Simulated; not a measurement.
# interstitial Li in Si: molecular dynamics, part 3 of 3

Aim: see whether the interstitial stays in its void or moves on. The start is relaxed first. Runs: 200 steps of 1.5 fs under a Langevin thermostat at 900 K; 120 steps of 1 fs under a Nosé-Hoover thermostat at 1260 K. The host cell (diamond) has 16 atoms; the extra atom is the last.

DFT PBEsol, plane waves, PAW, scalar-relativistic, collinear spin. Earlier steps stand in the parts before.

## (11) Positions and forces

Extended XYZ, with forces in eV/Å:

```xyz
17
Lattice="0.000 5.430 5.430 5.430 0.000 5.430 5.430 5.430 0.000" Properties=species:S:1:pos:R:3:forces:R:3 pbc="T T T" time_fs=20.0 T=995 dE=0.5483
Si   -0.032    0.299    0.137   -1.152   -0.148    0.997
Si    1.365    1.633    1.622   -0.290   -1.431   -0.554
Si    2.637    2.398   -0.089    0.674    1.195   -1.627
Si    3.963    3.810    1.208    0.470    1.674   -0.005
Si    2.862    0.207    2.767    0.134    0.424   -0.497
Si    4.080    1.699    4.087   -1.251   -1.387    2.457
Si    5.392    2.797    2.771    1.447    0.420   -2.554
Si    6.978    4.124    3.842    0.101   -1.231    1.508
Si    0.086    2.908    3.042   -0.273    0.082   -0.871
Si    1.290    4.292    4.365   -0.656    1.859   -1.453
Si    2.457    5.235    2.474    0.199    0.891   -0.492
Si    4.047    6.748    3.645   -0.814   -1.545    1.752
Si    2.525    3.056    5.637    1.349   -2.911    1.668
Si    4.212    4.134    6.979   -0.025    0.870   -0.764
Si    5.613    5.312    5.302   -1.525   -0.259   -0.951
Si    6.553    6.811    6.559    1.308    1.271    2.221
Li    3.840    4.251    4.286    0.304    0.227   -0.836
17
Lattice="0.000 5.430 5.430 5.430 0.000 5.430 5.430 5.430 0.000" Properties=species:S:1:pos:R:3:forces:R:3 pbc="T T T" time_fs=40.0 T=1080 dE=0.3775
Si    0.005    0.370    0.139   -1.596   -0.479    0.096
Si    1.355    1.523    1.679    0.430    0.269   -1.107
Si    2.681    2.556   -0.171   -0.137   -0.391    0.504
Si    3.921    3.966    1.226    2.454   -0.255   -2.596
Si    2.859    0.194    2.839    0.027   -0.891   -1.470
Si    3.915    1.701    4.082    2.212    0.084    1.021
Si    5.426    2.879    2.549    0.195   -0.266    1.153
Si    6.997    4.144    3.947   -1.267   -0.717    0.192
Si    0.067    2.913    3.089   -0.549   -1.274   -1.746
Si    1.239    4.247    4.354    1.577    1.019    0.644
Si    2.545    5.111    2.357   -2.192    2.845    2.405
Si    4.082    6.684    3.766   -1.604    0.259   -0.132
Si    2.668    2.784    5.726   -0.227    0.459   -0.408
Si    4.226    4.078    6.956   -0.155    1.385   -0.309
Si    5.449    5.483    5.137    1.379   -0.247    1.627
Si    6.618    6.804    6.640   -0.055   -1.094    0.867
Li    3.740    4.363    4.412   -0.493   -0.707   -0.741
17
Lattice="0.000 5.430 5.430 5.430 0.000 5.430 5.430 5.430 0.000" Properties=species:S:1:pos:R:3:forces:R:3 pbc="T T T" time_fs=60.0 T=1273 dE=-0.0100
Si   -0.139    0.385    0.158    1.468    0.365   -0.767
Si    1.389    1.437    1.590    0.202    0.891   -0.902
Si    2.721    2.665   -0.193   -0.312   -0.946    1.698
Si    4.115    4.147    0.991   -1.385   -0.699    1.183
Si    2.863    0.094    2.758   -0.391    0.004    0.862
Si    3.993    1.664    4.189    1.102   -0.872   -2.182
Si    5.502    2.941    2.437   -0.662   -0.025    1.663
Si    6.860    4.084    4.067   -0.385    0.887   -1.625
Si    0.001    2.789    2.939    0.513    0.369    0.131
Si    1.323    4.324    4.388   -1.259   -1.105    0.098
Si    2.445    5.274    2.483    1.629   -1.214    0.738
Si    3.903    6.645    3.873   -0.274    1.075   -1.037
Si    2.790    2.549    5.812   -0.593    2.238    0.131
Si    4.223    4.186    6.879    0.234   -0.234   -0.522
Si    5.424    5.582    5.162    0.562   -0.986    1.755
Si    6.680    6.717    6.842   -1.664    0.692   -1.348
Li    3.574    4.177    4.175    1.215   -0.438    0.125
17
Lattice="0.000 5.430 5.430 5.430 0.000 5.430 5.430 5.430 0.000" Properties=species:S:1:pos:R:3:forces:R:3 pbc="T T T" time_fs=80.0 T=959 dE=0.6543
Si   -0.095    0.442    0.091    2.170   -0.651   -0.195
Si    1.454    1.455    1.407   -0.081   -0.062    1.591
Si    2.708    2.677   -0.030   -0.732    0.869   -1.003
Si    4.162    4.209    0.890   -1.317   -0.894    2.599
Si    2.818   -0.010    2.753   -0.166    0.797    0.147
Si    4.191    1.546    4.050   -1.857    0.048   -1.371
Si    5.491    2.982    2.515   -0.906   -0.805   -0.787
Si    6.695    4.119    4.024    1.833    0.376    0.790
Si   -0.015    2.702    2.786    0.077    1.067    0.570
Si    1.299    4.265    4.437   -0.278   -1.730   -0.338
Si    2.480    5.330    2.706   -0.124   -1.251   -1.214
Si    3.707    6.754    3.864    2.726    0.725    0.729
Si    2.846    2.580    5.877   -0.408    0.677   -1.345
Si    4.240    4.266    6.757   -0.176   -1.505    1.331
Si    5.469    5.564    5.383   -1.571    0.112   -2.141
Si    6.576    6.693    6.915    1.136    1.106    0.209
Li    3.848    3.803    3.966   -0.327    1.121    0.429
17
Lattice="0.000 5.430 5.430 5.430 0.000 5.430 5.430 5.430 0.000" Properties=species:S:1:pos:R:3:forces:R:3 pbc="T T T" time_fs=100.0 T=1477 dE=-0.3947
Si    0.185    0.427   -0.041   -1.646   -1.841   -0.599
Si    1.508    1.471    1.420   -0.482   -0.180    1.533
Si    2.613    2.789    0.018    0.357    0.592   -1.391
Si    4.039    4.174    1.117    0.276    1.882    0.513
Si    2.754   -0.019    2.761    0.384    0.081   -1.012
Si    4.198    1.423    3.768   -0.388    0.467    2.210
Si    5.387    2.940    2.522    0.578    0.109   -0.189
Si    6.723    4.193    4.048   -0.247   -0.419    0.507
Si   -0.007    2.744    2.712    0.599    0.155    0.969
Si    1.234    3.994    4.442    0.675   -0.212   -0.811
Si    2.538    5.237    2.806   -0.646    1.042   -0.883
Si    3.818    6.928    3.921    0.645   -1.067    0.315
Si    2.828    2.698    5.778   -1.019   -1.281   -1.266
Si    4.236    4.173    6.792   -0.674    0.152    0.829
Si    5.345    5.575    5.386    0.120    1.328   -0.569
Si    6.585    6.796    6.959    1.820   -1.076   -0.785
Li    4.018    3.924    4.031   -0.350    0.268    0.628
17
Lattice="0.000 5.430 5.430 5.430 0.000 5.430 5.430 5.430 0.000" Properties=species:S:1:pos:R:3:forces:R:3 pbc="T T T" time_fs=120.0 T=974 dE=0.6748
Si    0.296    0.199   -0.212   -1.511    0.294    1.352
Si    1.494    1.474    1.580   -0.457    0.358   -2.789
Si    2.579    2.957   -0.071    1.452   -1.204    1.863
Si    3.949    4.338    1.393    1.232   -0.191   -2.525
Si    2.726   -0.028    2.671   -0.228   -0.585    0.733
Si    4.141    1.357    3.741    0.444    0.620    2.259
Si    5.351    2.889    2.497    0.919    0.204    0.748
Si    6.727    4.246    4.120   -1.711    0.422   -1.332
Si    0.063    2.801    2.750   -0.704   -1.095   -0.574
Si    1.236    3.711    4.344    0.242    2.592   -0.216
Si    2.506    5.256    2.802   -0.638    1.308    1.131
Si    4.012    7.006    4.020   -2.071   -0.021   -0.665
Si    2.723    2.655    5.535    1.688   -2.073    0.725
Si    4.134    4.083    6.911   -0.254    0.596   -1.749
Si    5.255    5.727    5.326    2.530   -0.343    2.587
Si    6.805    6.800    6.919   -0.876   -0.185   -0.782
Li    3.974    4.221    4.362   -0.057   -0.697   -0.766
```

On run 2: Against a set 1260 K the second half averages 1184 K with a spread of 194 K (in equilibrium 17 atoms would scatter by about 257 K, over a far longer run). The conserved energy strays from its start by at most 0.10 meV/atom, under 0.1 % of the mean kinetic energy, so a step of 1 fs is short enough over this time. The farthest move is 0.82 Å against a mean nearest distance of 2.3 Å: a large displacement, and the run is too short to tell whether atoms leave their places. The interstitial Li17 strays up to 0.75 Å from where this run began and ends 0.62 Å from it (the host's drift taken out), so it has kept its site.

## (12) What came out

This closing draws on all 3 parts.

| quantity | value |
| --- | --- |
| relaxation of the start | 2 moves, 0.142 eV lower |
| run 1: length | 200 steps of 1.5 fs |
| run 1: temperature, first and last step | 847 and 792 K |
| run 1: temperature, second half | mean 860 K, from 599 to 1334 K |
| run 1: potential energy, second half | +117 meV/atom from this run's first step |
| run 1: mean square displacement, second half | Li 0.122, Si 0.088 Å² |
| run 2: length | 120 steps of 1 fs |
| run 2: temperature, first and last step | 1260 and 974 K |
| run 2: temperature, second half | mean 1184 K, from 954 to 1543 K |
| run 2: potential energy, second half | +12 meV/atom from this run's first step |
| run 2: largest change of the conserved energy | 0.10 meV/atom |
| run 2: mean square displacement, second half | Li 0.225, Si 0.144 Å² |

In words: Mean temperatures of the second halves: 860 K, 1184 K. In the last run: the interstitial Li17 strays up to 0.75 Å from where this run began and ends 0.62 Å from it (the host's drift taken out), so it has kept its site. Averages from a run of 120 fs with 17 atoms are rough. The settings are cheap ones for dynamics (low accuracy level or one k-point).

Wall times with 17 atoms in the input: PBEsol relaxation, 43 s; PBEsol dynamics run (2 runs), 21 to 26 min each. They ran on one thread of Arm Neoverse V1. Launch command: `dft run input.yaml --threads 1 --pin off --max-ram 3072MiB --backend cpu --events-out ev --progress --plain --runs-dir out`. This isn't a like-for-like benchmark. The machines were shared, and the program was a development build.
